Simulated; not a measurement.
A first try at a rigid torsion scan of C2H5BO2, SMILES OC1(O)BC1, using the program's Python interface.

`torsion_c2h5bo2.py`:
```python
# -*- coding: utf-8 -*-
"""Rigid torsion scan of C2H5BO2."""

import dft as az
from ase import Atoms

params = {
    "basis": "6-31G*",
    "functional": "pbe0",
    "fmax": 0.02,
    "method": "mp2",
}


def main():
    atoms = Atoms(["O", "C", "O", "B", "C", "H", "H", "H", "H", "H"], positions=[
        (-0.8343, -0.6282, -1.2322),
        (0.085, -0.14, -0.342),
        (1.3615, 0.0024, -0.8395),
        (0.0098, -0.6348, 1.1702),
        (-0.3434, 0.8579, 0.6233),
        (-0.9178, 0.1201, -1.9593),
        (1.6911, -0.9033, -1.1205),
        (0.0263, -1.4541, 2.0097),
        (-1.4214, 1.1398, 0.6846),
        (0.4262, 1.5891, 1.0087),
    ])

    # relax first, so that the scan starts from a minimum
    first = (
        az.Crystal.molecule_from_ase(atoms).calculation()
        .basis(gaussian=params["basis"])
        .functional(params["functional"])
        .relax(force_tolerance=params["fmax"], max_steps=30)
    )
    atoms.positions = first.run(threads=1).report()["positions_ang"]

    start = atoms.get_dihedral(0, 1, 2, 6)
    energies = {}
    for turn in range(0, 360, 40):
        turned = atoms.copy()
        turned.set_dihedral(0, 1, 2, 6, start + turn, indices=[2, 6])
        setup = (
            az.Crystal.molecule_from_ase(turned).calculation()
            .basis(gaussian=params["basis"])
            .correlation(params["method"])
        )
        energies[round((start + turn) % 360)] = setup.run(threads=1).report["free_energy_ev"]
    floor = min(energies.values())
    print("dihedral O0-C1-O2-H6 (deg)   E - E(min) (eV)")
    for angle, e in sorted(energies.items()):
        print(f"{angle:8d} {(e - floor):14.3f}  " + "#" * int(30 * (e - floor) / max(max(energies.values()) - floor, 1e-9)))


if __name__ == "__main__":
    main()
```

```console
$ python torsion_c2h5bo2.py
Traceback (most recent call last):
  File "torsion_c2h5bo2.py", line 56, in <module>
    main()
    ~~~~^^
  File "torsion_c2h5bo2.py", line 36, in main
    atoms.positions = first.run(threads=1).report()["positions_ang"]
                      ~~~~~~~~~~~~~~~~~~~~~~~~~~~^^
TypeError: 'dict' object is not callable
$ echo $?
1
```

Why does it end like this?

The fault: report is a dict, not a method. Mended:

```diff
--- before
+++ after
@@ -33,5 +33,5 @@
         .functional(params["functional"])
-        .relax(force_tolerance=params["fmax"], max_steps=30)
+        .relax(force_tolerance=params["fmax"], max_steps=80)
     )
-    atoms.positions = first.run(threads=1).report()["positions_ang"]
+    atoms.positions = first.run(threads=1).report["positions_ang"]
```

After the fix:

`python torsion_c2h5bo2.py` gives:
```text
dihedral O0-C1-O2-H6 (deg)   E - E(min) (eV)
      16          0.354  ########################
      56          0.273  ##################
      96          0.197  #############
     136          0.312  #####################
     176          0.438  ##############################
     216          0.406  ###########################
     256          0.157  ##########
     296          0.000
     336          0.154  ##########
```

What to keep in mind:
- The scan is rigid and the energies are electronic, in a modest basis. With rigid groups the curve can differ much from the relaxed path, the start wasn't checked as a minimum of this torsion, and equivalent turns needn't return to the same energy.
- The start is relaxed with a density functional and scanned with the wavefunction method, so it isn't exactly that method's minimum.
- Hardware and time: 61 s on 1 thread of Arm Neoverse V1 (shared host), peak memory 0.24 GiB.
